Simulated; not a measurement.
# Sn2F3: from a guess to a relaxed structure

The task: take a trial cell of Sn2F3 to zero force and stress.

Method: DFT PBE+D3(BJ), scalar-relativistic, plane waves, PAW.

3 further runs of the same task are left out: 2 that didn't finish, 1 set aside as unsound or not needed.

## 1. The structure to begin with

The structure is trigonal, space group P-3m1 (No. 164). The conventional cell has a = 3.278 Å, b = 3.278 Å, c = 8.000 Å, α = 90.00°, β = 90.00°, γ = 120.00°. Sn (site symmetry 3m) is surrounded by 6 F at 2.32 Å. F (site symmetry -3m) is surrounded by 6 Sn at 2.32 Å. F (site symmetry 3m) is surrounded by 3 Sn at 2.32 Å.

Structure file:

```cif
data_structure
_symmetry_space_group_name_H-M 'P 1'
_symmetry_Int_Tables_number 1
_cell_length_a 3.2780
_cell_length_b 3.2780
_cell_length_c 8.0000
_cell_angle_alpha 90.000
_cell_angle_beta 90.000
_cell_angle_gamma 120.000
_cell_volume 74.44
loop_
_atom_site_label
_atom_site_type_symbol
_atom_site_fract_x
_atom_site_fract_y
_atom_site_fract_z
_atom_site_occupancy
Sn1 Sn 0.66667 0.33333 0.16877 1
Sn2 Sn 0.33333 0.66667 0.83123 1
F1 F 0.00000 0.00000 0.00000 1
F2 F 0.33333 0.66667 0.33755 1
F3 F 0.66667 0.33333 0.66245 1
```

Recipe of the guess: close-packed anion layers stacked ABC|A, with sites between them filled layer by layer (P-3m1, No. 164). Lengths come from tabulated atomic sizes and are only a guess.

## 2. Probe: one point on a coarse mesh

input.yaml

```yaml
crystal:
  lattice:
    - [3.27797937, 0.0, 0.0]
    - [-1.63898969, 2.83881341, 0.0]
    - [0.0, 0.0, 7.99997925]
  atoms:
    - { symbol: Sn, position: [0.66666667, 0.33333333, 0.16877434] }
    - { symbol: Sn, position: [0.33333333, 0.66666667, 0.83122566] }
    - { symbol: F, position: [0.0, 0.0, 0.0] }
    - { symbol: F, position: [0.33333333, 0.66666667, 0.33754868] }
    - { symbol: F, position: [0.66666667, 0.33333333, 0.66245132] }
basis:
  ecutwfc: 420
kpoints:
  mp_grid: { grid: [6, 6, 2] }
hamiltonian:
  xc: pbe
  dispersion: d3bj
scf:
  occupations: { method: gaussian, width: 0.1 }
  lower_state_search: "off"
output:
  forces: true
  stress: true
  eigenvalues: true
```

Launch:

```console
dft run input.yaml --threads 1 --pin off --max-ram 2048MiB --backend cpu --events-out ev --progress --plain --runs-dir out
```

The log of the run (excerpt; [...] marks lines left out):

```text
[...]
SCF converged after 6 iterations
Free energy (F): -14471.238636 eV
[...]
E sigma→0 (E₀):  -14471.235521 eV
Entropy (-TS):   -0.006229 eV (-1.246 meV/atom)
Fermi energy:    10.736881 eV
[...]
--- Forces (eV/Å), atoms counted from 1 ---
  atom   1  Sn     0.00000000    -0.00000000     3.45230983
  atom   2  Sn    -0.00000000     0.00000000    -3.45230983
  atom   3  F      0.00000000    -0.00000000     0.00000000
  atom   4  F      0.00000000     0.00000000     0.94536014
  atom   5  F      0.00000000    -0.00000000    -0.94536014
[...]
--- Stress (GPa, compression-positive) ---
       34.356796      -0.000000      -0.000000
       -0.000000      34.356796       0.000000
       -0.000000       0.000000      29.696716
  P = ⅓ Tr σ = 32.8034 GPa (328.034 kbar)
--- Band table (eV; the first three rows and the last of 14) ---
[...]
```

Wall time 1.5 s (1 thread of Arm Neoverse V2, shared host); peak memory 0.32 GiB.

Read-out: pressure 32.8 GPa, largest force 3.45 eV/Å, gap on this mesh none (metal). A guess like this is first relaxed loosely on the coarse mesh.

## 3. Coarse relaxation

Changes to input.yaml since step 2:

```diff
@@ -25 +25,6 @@
   eigenvalues: true
+relax:
+  adjacent_minimum: "off"
+  f_tol: 0.04
+  max_steps: 70
+  cell: { stress_tol: 0.4 }
```

Launch:

```console
dft run input.yaml --threads 1 --pin off --max-ram 2048MiB --backend cpu --events-out ev --progress --plain --runs-dir out
```

The log of the run:

```text
Warning: RAYON_NUM_THREADS=1 ignored (pool sized by the plan → 1); use --threads N
Engine: dft, aarch64-unknown-linux-gnu
Pseudopotentials: kind: paw
Pseudopotential: Sn, paw, valence charge 14, recommended cutoff 420 eV (normal), Sn.paw
Pseudopotential: F, paw, valence charge 7, recommended cutoff 420 eV (normal), F.paw
Functional definition: PBE
  parameter kappa = 0.804
  parameter beta = 0.06672455060314922
  exchange = pbe_x(kappa = kappa, mu = beta*pi^2/3)
  correlation = pbe_c(beta = beta)
Crystal: 5 atoms, lattice volume = 74.444 Å³
Basis set: ecut = 420 eV, 1515 PW (Γ), exchange–correlation on 48×48×108 points (8 copies of the dense FFT grid, shifted against one another)
Bands: 30, of which v1, the nominal top of the filled ones, is band 25 counted from 1 (24 counted from 0)
Symmetry: 12 space group operations
Space group: P-3m1 (ITA 164), of the structure as read, at distance tolerance 4.2e-5 Å
k-points: 14 of 72
Non-local potential: Sn, projectors of the file, l = 0: 2, l = 1: 2, l = 2: 2, l = 3: 2
Non-local potential: F, projectors of the file, l = 0: 2, l = 1: 2, l = 2: 1
PAW form: soft (Blöchl's): semilocal exchange-correlation on the pseudo side does not see the compensation charge
PAW one-centre angular grid: Sn, 590 points (default); XC on 64 Gauss nodes
PAW one-centre angular grid: F, 110 points (default); XC on 64 Gauss nodes
Initial density: superposition of atomic densities (neutral atoms: chi_scale 0, normalization atom), corrected by the library's trained network
Initial wavefunctions: pseudopotential atomic-orbital guess
Functional: x = pbe(κ = 0.804, μ = 0.2195149727645171), c = pbe(β = 0.06672455060314922)
SCF iter   1: F=—  HF=-14471.249738 eV  |F-HF|=—  |Δ(HF+E_count)|=         —  Δρ=6.23e-3  dr2=7.99e-2  ethr=1.77e-3  ⟨swp⟩=6.9  Hψ=1893  notcnv=0
preconditioner: auto → LDOS  [insulator: Δε(μ)=0.308 eV  Ē_g=18.929 eV  σ=0.100 eV  W_gap=0.86  n_scr=24 (ndim 8)  ℏωp=30.1 eV  f_vac=0.143  D(μ)=1.36/eV (n_scr^D=4)  ε∞_Penn≈3.5  β→1.0]
SCF iter   2: F=—  HF=-14471.251971 eV  |F-HF|=—  |Δ(HF+E_count)|=   2.23e-3  Δρ=6.39e-3  dr2=5.98e-2  ethr=1.63e-4  ⟨swp⟩=2.5  Hψ=907  notcnv=0  defer=14
SCF iter   3: F=—  HF=-14471.238283 eV  |F-HF|=—  |Δ(HF+E_count)|=   1.37e-2  Δρ=8.07e-4  dr2=2.93e-4  ethr=1.22e-4  ⟨swp⟩=2.0  Hψ=770  notcnv=0  defer=14
SCF iter   4: F=—  HF=-14471.238499 eV  |F-HF|=—  |Δ(HF+E_count)|=   2.16e-4  Δρ=3.40e-4  dr2=5.37e-5  ethr=5.98e-7  ⟨swp⟩=2.0  Hψ=749  notcnv=0  defer=14
SCF iter   5: F=—  HF=-14471.238633 eV  |F-HF|=—  |Δ(HF+E_count)|=   1.34e-4  Δρ=7.86e-5  dr2=3.32e-6  ethr=1.10e-7  ⟨swp⟩=2.0  Hψ=751  notcnv=0  defer=14
SCF iter   6: F=-14471.238636 eV  HF=-14471.238636 eV  |F-HF|=1.13e-7  |Δ(HF+E_count)|=   2.28e-6  Δρ=1.31e-5  dr2=9.43e-8  ethr=2.04e-10  ⟨swp⟩=9.1  Hψ=2296  notcnv=0
SCF 1 converged in 6 iterations: F = -14471.238636 eV  dr2 = 9.43e-8
relax step   1: F+E_penalty+E_count = -14471.23863583 eV  Δ(F+E_penalty+E_count) = +0.000e0 eV  max|allowed force component| = 3.452e0 eV/Å  Δτ_max = 0.0000 Å  P = +32.803 GPa  Ω = 74.444 Å³  (6 SCF iters, dr2 threshold 1.00e-7 eV, accepted)
[... from here on, the SCF cycles and remarks between the steps are left out ...]
relax step   2: F+E_penalty+E_count = -14473.36855132 eV  Δ(F+E_penalty+E_count) = -2.130e0 eV  max|allowed force component| = 1.147e0 eV/Å  Δτ_max = 0.1670 Å  P = +9.469 GPa  Ω = 85.180 Å³  energy of the carried Pulay correction = -3.476e-2 eV  (8 SCF iters, dr2 threshold 5.00e-7 eV, accepted)
relax step   3: F+E_penalty+E_count = -14473.80982123 eV  Δ(F+E_penalty+E_count) = -4.413e-1 eV  max|allowed force component| = 4.527e-1 eV/Å  Δτ_max = 0.1943 Å  P = +3.397 GPa  Ω = 85.965 Å³  energy of the carried Pulay correction = -3.712e-2 eV  (7 SCF iters, dr2 threshold 5.00e-7 eV, accepted)
relax step   4: F+E_penalty+E_count = -14473.93264092 eV  Δ(F+E_penalty+E_count) = -1.228e-1 eV  max|allowed force component| = 1.122e-1 eV/Å  Δτ_max = 0.1931 Å  P = +0.797 GPa  Ω = 84.982 Å³  energy of the carried Pulay correction = -3.416e-2 eV  (7 SCF iters, dr2 threshold 5.00e-7 eV, accepted)
relax step   5: F+E_penalty+E_count = -14473.93377960 eV  Δ(F+E_penalty+E_count) = -1.139e-3 eV  max|allowed force component| = 5.942e-2 eV/Å  Δτ_max = 0.0422 Å  P = +0.086 GPa  Ω = 86.410 Å³  energy of the carried Pulay correction = -3.845e-2 eV  (6 SCF iters, dr2 threshold 5.00e-7 eV, accepted)
relax step   6: F+E_penalty+E_count = -14473.93436544 eV  Δ(F+E_penalty+E_count) = -5.858e-4 eV  max|allowed force component| = 2.828e-2 eV/Å  Δτ_max = 0.0099 Å  P = -0.067 GPa  Ω = 86.425 Å³  energy of the carried Pulay correction = -3.849e-2 eV  (5 SCF iters, dr2 threshold 2.21e-7 eV, accepted)
relax step   7: F+E_penalty+E_count = -14474.02874289 eV  Δ(F+E_penalty+E_count) = -9.438e-2 eV  max|allowed force component| = 3.922e-2 eV/Å  Δτ_max = 0.0000 Å  P = +1.643 GPa  Ω = 86.425 Å³  stress off target by 1.83e0 GPa  SCF on the basis re-selected at this cell (its energy is not comparable with the rows above)  (7 SCF iters)
relax step   8: F+E_penalty+E_count = -14474.03666275 eV  Δ(F+E_penalty+E_count) = -7.920e-3 eV  max|allowed force component| = 2.311e-2 eV/Å  Δτ_max = 0.0281 Å  P = +0.738 GPa  Ω = 88.344 Å³  energy of the carried Pulay correction = -5.776e-3 eV  (6 SCF iters, dr2 threshold 5.00e-7 eV, accepted)
relax step   9: F+E_penalty+E_count = -14474.03088463 eV  Δ(F+E_penalty+E_count) = +5.778e-3 eV  max|allowed force component| = 9.461e-2 eV/Å  Δτ_max = 0.0475 Å  P = +0.177 GPa  Ω = 90.402 Å³  energy of the carried Pulay correction = -1.330e-2 eV  (6 SCF iters, dr2 threshold 5.00e-7 eV, accepted)
relax step  10: F+E_penalty+E_count = -14474.02656874 eV  Δ(F+E_penalty+E_count) = +4.316e-3 eV  max|allowed force component| = 1.599e-1 eV/Å  Δτ_max = 0.0129 Å  P = -0.540 GPa  Ω = 90.790 Å³  energy of the carried Pulay correction = -1.490e-2 eV  (5 SCF iters, dr2 threshold 5.00e-7 eV, rejected (line search))
relax step  11: F+E_penalty+E_count = -14474.03256392 eV  Δ(F+E_penalty+E_count) = -1.679e-3 eV  max|allowed force component| = 4.010e-2 eV/Å  Δτ_max = 0.0099 Å  P = -0.003 GPa  Ω = 90.356 Å³  energy of the carried Pulay correction = -1.311e-2 eV  (8 SCF iters, accepted)
relax step  12: F+E_penalty+E_count = -14474.03802911 eV  Δ(F+E_penalty+E_count) = -5.465e-3 eV  max|allowed force component| = 2.191e-2 eV/Å  Δτ_max = 0.0334 Å  P = -0.042 GPa  Ω = 89.737 Å³  energy of the carried Pulay correction = -1.069e-2 eV  (6 SCF iters, dr2 threshold 1.01e-7 eV, accepted)
relax step  13: F+E_penalty+E_count = -14474.04159249 eV  Δ(F+E_penalty+E_count) = -3.563e-3 eV  max|allowed force component| = 3.210e-2 eV/Å  Δτ_max = 0.0235 Å  P = +0.017 GPa  Ω = 89.356 Å³  energy of the carried Pulay correction = -9.253e-3 eV  (8 SCF iters, accepted)
relax step  14: F+E_penalty+E_count = -14474.04535197 eV  Δ(F+E_penalty+E_count) = -3.759e-3 eV  max|allowed force component| = 2.341e-2 eV/Å  Δτ_max = 0.0289 Å  P = +0.001 GPa  Ω = 89.207 Å³  energy of the carried Pulay correction = -8.672e-3 eV  (8 SCF iters, accepted)
relax step  15: F+E_penalty+E_count = -14474.06260817 eV  Δ(F+E_penalty+E_count) = -1.726e-2 eV  max|allowed force component| = 6.303e-2 eV/Å  Δτ_max = 0.0460 Å  P = +0.223 GPa  Ω = 88.688 Å³  energy of the carried Pulay correction = -6.778e-3 eV  (8 SCF iters, accepted)
relax step  16: F+E_penalty+E_count = -14474.09660457 eV  Δ(F+E_penalty+E_count) = -3.400e-2 eV  max|allowed force component| = 1.211e-1 eV/Å  Δτ_max = 0.0098 Å  P = +0.555 GPa  Ω = 87.954 Å³  energy of the carried Pulay correction = -4.283e-3 eV  (7 SCF iters, dr2 threshold 5.00e-7 eV, accepted)
relax step  17: F+E_penalty+E_count = -14474.13549885 eV  Δ(F+E_penalty+E_count) = -3.889e-2 eV  max|allowed force component| = 1.865e-1 eV/Å  Δτ_max = 0.0575 Å  P = -0.519 GPa  Ω = 88.080 Å³  energy of the carried Pulay correction = -4.601e-3 eV  (7 SCF iters, dr2 threshold 5.00e-7 eV, accepted)
relax step  18: F+E_penalty+E_count = -14474.14881322 eV  Δ(F+E_penalty+E_count) = -1.331e-2 eV  max|allowed force component| = 2.950e-1 eV/Å  Δτ_max = 0.1911 Å  P = +0.130 GPa  Ω = 87.295 Å³  energy of the carried Pulay correction = -2.150e-3 eV  (7 SCF iters, dr2 threshold 5.00e-7 eV, accepted)
relax step  19: F+E_penalty+E_count = -14474.14345788 eV  Δ(F+E_penalty+E_count) = +5.355e-3 eV  max|allowed force component| = 6.175e-2 eV/Å  Δτ_max = 0.0374 Å  P = -0.712 GPa  Ω = 90.416 Å³  energy of the carried Pulay correction = -1.307e-2 eV  (7 SCF iters, dr2 threshold 5.00e-7 eV, accepted)
relax step  20: F+E_penalty+E_count = -14474.13538581 eV  Δ(F+E_penalty+E_count) = +8.072e-3 eV  max|allowed force component| = 3.919e-1 eV/Å  Δτ_max = 0.0658 Å  P = -0.011 GPa  Ω = 88.324 Å³  energy of the carried Pulay correction = -5.365e-3 eV  (7 SCF iters, dr2 threshold 5.00e-7 eV, rejected (line search))
relax step  21: F+E_penalty+E_count = -14474.15678251 eV  Δ(F+E_penalty+E_count) = -1.332e-2 eV  max|allowed force component| = 1.577e-2 eV/Å  Δτ_max = 0.0057 Å  P = +0.047 GPa  Ω = 88.754 Å³  energy of the carried Pulay correction = -6.844e-3 eV  (9 SCF iters, accepted)
relax step  22: F+E_penalty+E_count = -14474.31507678 eV  Δ(F+E_penalty+E_count) = -1.583e-1 eV  max|allowed force component| = 1.324e-2 eV/Å  Δτ_max = 0.0000 Å  P = +2.223 GPa  Ω = 88.754 Å³  stress off target by 3.48e0 GPa  SCF on the basis re-selected at this cell (its energy is not comparable with the rows above)  (7 SCF iters)
relax step  23: F+E_penalty+E_count = -14474.37694971 eV  Δ(F+E_penalty+E_count) = -6.187e-2 eV  max|allowed force component| = 2.628e-2 eV/Å  Δτ_max = 0.0182 Å  P = +0.972 GPa  Ω = 90.069 Å³  energy of the carried Pulay correction = -3.163e-3 eV  (6 SCF iters, dr2 threshold 5.00e-7 eV, accepted)
relax step  24: F+E_penalty+E_count = -14474.40653423 eV  Δ(F+E_penalty+E_count) = -2.958e-2 eV  max|allowed force component| = 2.132e-2 eV/Å  Δτ_max = 0.0416 Å  P = +0.221 GPa  Ω = 90.224 Å³  energy of the carried Pulay correction = -3.093e-3 eV  (6 SCF iters, dr2 threshold 5.00e-7 eV, accepted)
relax step  25: F+E_penalty+E_count = -14474.42714625 eV  Δ(F+E_penalty+E_count) = -2.061e-2 eV  max|allowed force component| = 2.253e-2 eV/Å  Δτ_max = 0.0000 Å  P = +0.592 GPa  Ω = 90.224 Å³  stress off target by 8.73e-1 GPa  SCF on the basis re-selected at this cell (its energy is not comparable with the rows above)  (6 SCF iters)
relax step  26: F+E_penalty+E_count = -14474.43192817 eV  Δ(F+E_penalty+E_count) = -4.782e-3 eV  max|allowed force component| = 2.445e-2 eV/Å  Δτ_max = 0.0044 Å  P = +0.389 GPa  Ω = 90.901 Å³  energy of the carried Pulay correction = -1.712e-3 eV  (6 SCF iters, dr2 threshold 5.00e-7 eV, accepted)
relax step  27: F+E_penalty+E_count = -14474.43839773 eV  Δ(F+E_penalty+E_count) = -6.470e-3 eV  max|allowed force component| = 2.914e-2 eV/Å  Δτ_max = 0.0187 Å  P = +1.705 GPa  Ω = 92.501 Å³  energy of the carried Pulay correction = -6.504e-3 eV  (6 SCF iters, dr2 threshold 5.00e-7 eV, accepted)
relax step  28: F+E_penalty+E_count = -14474.33330790 eV  Δ(F+E_penalty+E_count) = +1.051e-1 eV  max|allowed force component| = 6.108e-2 eV/Å  Δτ_max = 0.0287 Å  P = -4.009 GPa  Ω = 99.864 Å³  energy of the carried Pulay correction = -4.067e-2 eV  (8 SCF iters, dr2 threshold 5.00e-7 eV, rejected (line search))
relax step  29: F+E_penalty+E_count = -14474.45588547 eV  Δ(F+E_penalty+E_count) = -1.749e-2 eV  max|allowed force component| = 1.497e-2 eV/Å  Δτ_max = 0.0137 Å  P = +0.537 GPa  Ω = 94.654 Å³  energy of the carried Pulay correction = -1.445e-2 eV  (9 SCF iters, accepted)
relax step  30: F+E_penalty+E_count = -14474.44732456 eV  Δ(F+E_penalty+E_count) = +8.561e-3 eV  max|allowed force component| = 4.211e-2 eV/Å  Δτ_max = 0.0055 Å  P = -1.606 GPa  Ω = 95.820 Å³  energy of the carried Pulay correction = -1.948e-2 eV  (6 SCF iters, dr2 threshold 5.00e-7 eV, rejected (line search))
relax step  31: F+E_penalty+E_count = -14474.45536999 eV  Δ(F+E_penalty+E_count) = +5.155e-4 eV  max|allowed force component| = 9.227e-3 eV/Å  Δτ_max = 0.0039 Å  P = -0.049 GPa  Ω = 94.982 Å³  energy of the carried Pulay correction = -1.585e-2 eV  (7 SCF iters, accepted)
relax step  32: F+E_penalty+E_count = -14474.47317048 eV  Δ(F+E_penalty+E_count) = -1.780e-2 eV  max|allowed force component| = 9.842e-3 eV/Å  Δτ_max = 0.0000 Å  P = +0.043 GPa  Ω = 94.982 Å³  stress off target by 6.86e-2 GPa  SCF on the basis re-selected at this cell (its energy is not comparable with the rows above)  (5 SCF iters)
basis re-selected at this cell: Δ(F+E_penalty+E_count) = -1.780e-2 eV, ΔP = +0.091 GPa vs the last step (what re-selecting the basis moved, of the pressure what is left beyond the Pulay correction that the steps carried, after the strain that the cell walked since its last selection, with what the two solves' SCF thresholds leave and, on support functions, any second-order correction that the steps lacked; it is no measure of the basis error at this ecutwfc). The dense FFT grid was sized anew with the basis: this SCF ran on 30×30×45 points, the steps before it on 27×27×45, so part of this shift can come from that change (see relax.cell in the input reference). This SCF's stress stands 6.86e-2 GPa from its target on what of the cell is left free (relax.cell.stress_tol is 4.00e-1 GPa) and its largest allowed force component is 9.84e-3 eV/Å (relax.f_tol is 4.00e-2 eV/Å): within both
dispersion: the relaxed geometry stands within reach of a switch of an atom's C6, across which e_disp changes (each atom's share, over what another start of this relaxation can change, counted as every distance, since the cell relaxes too: site 0 (Sn), some 0.04 eV, crossed with farther neighbours; site 0 (Sn), some 0.03 eV, crossed with nearer neighbours; site 1 (Sn), some 0.04 eV, crossed with farther neighbours; site 1 (Sn), some 0.03 eV, crossed with nearer neighbours; some 0.07 eV in sum): a start on the other side of the switch can end at another minimum, lower or higher, and the walk did not compare the two: the deck asks for no search across the switch (relax.adjacent_minimum is not search) (hamiltonian.dispersion, Limitations)
SCF converged after 5 iterations
Free energy (F): -14474.473170 eV
Harris-Foulkes:  -14474.473170 eV  (|F-HF|=3.27e-9)
Internal energy: -14474.464976 eV  (E = F + TS)
E sigma→0 (E₀):  -14474.469073 eV
Entropy (-TS):   -0.008195 eV (-1.639 meV/atom)
Fermi energy:    8.093623 eV
--- Per-component energies (eV) ---
  E_band       = -346.915177
  E_kinetic    = 983.439430
  E_local      = -3635.379313  (includes V_loc(G=0)·N_el)
  E_nonlocal   = 152.500108
  E_hartree    = 1770.132698
  E_xc         = -1005.270333
  E_vxc        = -498.361609  (∫ρ·V_xc dr)
  E_paw        = -8861.861420  (= ΣΔE_a)
  E_vpaw       = -889.384962  (= ΣTr[D̂ρ^β])
  E_aug_tail   = 0.006069  (compensation charges beyond the density's cutoff)
  E_ewald      = -3877.177240
  E_disp       = -0.854974  (pairwise vdW)
  E_smearing   = -0.008195  (= −TS)
  E_closure    = -0.000000  (closes the sum)
  Σ components = -14474.473170   (vs F -14474.473170, Δ=0.00e0)
--- Forces (eV/Å), atoms counted from 1 ---
  atom   1  Sn    -0.00000000     0.00000000     0.00506565
  atom   2  Sn    -0.00000000    -0.00000000    -0.00506565
  atom   3  F      0.00000000     0.00000000     0.00000000
  atom   4  F     -0.00000000    -0.00000000    -0.00984165
  atom   5  F      0.00000000     0.00000000     0.00984165
  max |Σ_I F_I| component: 3.70e-17 eV/Å
--- Stress (GPa, compression-positive) ---
        0.068628       0.000000      -0.000000
        0.000000       0.068628      -0.000000
       -0.000000      -0.000000      -0.009109
  P = ⅓ Tr σ = 0.0427 GPa (0.427 kbar)
--- Band table (eV; the first three rows and the last of 14) ---
  k-point 0: bands = ["-16.6922", "-16.4871", "-16.0495", "-14.8307", "-14.8307", "-14.8299", "-14.8299", "-14.7970", "-14.7970", "-14.7882", "-14.7770", "-14.7770", "-14.7129", "-0.3015", "-0.0365", "1.5208", "1.5767", "1.5767", "2.0192", "2.0192", "2.2909", "2.2909", "2.5233", "4.4627", "7.3149", "10.3349", "10.3349", "11.2639", "11.2639", "11.5387"]
[... 3 lines left out ...]
--- Relaxed structure (28 steps of the walk, 24 accepted, 4 SCFs on fresh bases) ---
  F+E_penalty+E_count = -14474.47317048 eV   max|allowed force component| = 9.842e-3 eV/Å   (the final SCF, on the basis selected at the relaxed cell)
  cell:  # Å, volume = 94.9820 Å³
    - [4.121930069219965, 3.6299761379522003e-9, 1.340652632892098e-32]
    - [-2.0609650377536344, 3.569696150752451, -3.209016595912015e-32]
    - [3.27189162893572e-32, -7.154210800583324e-32, 6.455192891831454]
  atoms:
    - { symbol: Sn, position: [0.6666666666666666, 0.3333333333333334, 0.22539483573351565] }
    - { symbol: Sn, position: [0.3333333333333334, 0.6666666666666669, 0.7746051642664845] }
    - { symbol: F, position: [5.491408935086233e-34, -4.014031176128667e-34, -1.3660982806491514e-18] }
    - { symbol: F, position: [0.3333333333333334, 0.6666666666666669, 0.35815557923939206] }
    - { symbol: F, position: [0.6666666666666666, 0.3333333333333334, 0.6418444207606081] }
```

Wall time 63 s (1 thread of Arm Neoverse V2, shared host); peak memory 0.36 GiB.

The steps of the relaxation:

| step | E - E(step 1) (eV/cell) | largest force component (eV/Å) | pressure (GPa) | volume (Å³) |
| --- | --- | --- | --- | --- |
| 1 | 0.0000 | 3.4523 | 32.80 | 74.44 |
| 2 | -2.1299 | 1.1472 | 9.47 | 85.18 |
| 3 | -2.5712 | 0.4527 | 3.40 | 85.96 |
| 4 | -2.6940 | 0.1122 | 0.80 | 84.98 |
| 5 | -2.6951 | 0.0594 | 0.09 | 86.41 |
| 6 | -2.6957 | 0.0283 | -0.07 | 86.43 |
| 7 | -2.7901 | 0.0392 | 1.64 | 86.43 |
| 8 | -2.7980 | 0.0231 | 0.74 | 88.34 |
| 9 | -2.7922 | 0.0946 | 0.18 | 90.40 |
| 10 | -2.7879 | 0.1599 | -0.54 | 90.79 |
| 11 | -2.7939 | 0.0401 | 0.00 | 90.36 |
| 12 | -2.7994 | 0.0219 | -0.04 | 89.74 |
| 13 | -2.8030 | 0.0321 | 0.02 | 89.36 |
| 14 | -2.8067 | 0.0234 | 0.00 | 89.21 |
| 15 | -2.8240 | 0.0630 | 0.22 | 88.69 |
| 16 | -2.8580 | 0.1211 | 0.56 | 87.95 |
| 17 | -2.8969 | 0.1865 | -0.52 | 88.08 |
| 18 | -2.9102 | 0.2950 | 0.13 | 87.30 |
| 19 | -2.9048 | 0.0617 | -0.71 | 90.42 |
| 20 | -2.8967 | 0.3919 | -0.01 | 88.32 |
| 21 | -2.9181 | 0.0158 | 0.05 | 88.75 |
| 22 | -3.0764 | 0.0132 | 2.22 | 88.75 |
| 23 | -3.1383 | 0.0263 | 0.97 | 90.07 |
| 24 | -3.1679 | 0.0213 | 0.22 | 90.22 |
| 25 | -3.1885 | 0.0225 | 0.59 | 90.22 |
| 26 | -3.1933 | 0.0244 | 0.39 | 90.90 |
| 27 | -3.1998 | 0.0291 | 1.71 | 92.50 |
| 28 | -3.0947 | 0.0611 | -4.01 | 99.86 |
| 29 | -3.2172 | 0.0150 | 0.54 | 94.65 |
| 30 | -3.2087 | 0.0421 | -1.61 | 95.82 |
| 31 | -3.2167 | 0.0092 | -0.05 | 94.98 |
| 32 | -3.2345 | 0.0098 | 0.04 | 94.98 |

Step 1 is the start. Steps 7, 22, 25, 32 each repeat the geometry before them on a plane-wave basis chosen anew, so the energy can jump there without any move. Steps 10, 20, 28, 30 were tried and not accepted. The walk judges its steps with a correction for the finite basis (Pulay term) that this column leaves out, so accepted steps can climb here and lower ones be refused.

|  | before | after | change |
| --- | --- | --- | --- |
| a (Å) | 3.278 | 4.122 | +25.7 % |
| b (Å) | 3.278 | 4.122 | +25.7 % |
| c (Å) | 8.000 | 6.455 | -19.3 % |
| volume (Å³/atom) | 14.89 | 19.00 | +27.6 % |
| shortest distance (Å) | 2.325 | 2.529 | +8.8 % |
| space group (0.01 Å) | P-3m1 | P-3m1 | same |

Forces and stress were held to the start's 12 operations: a distortion of lower symmetry was not tested.

(Part 1 of 2 ends here.)
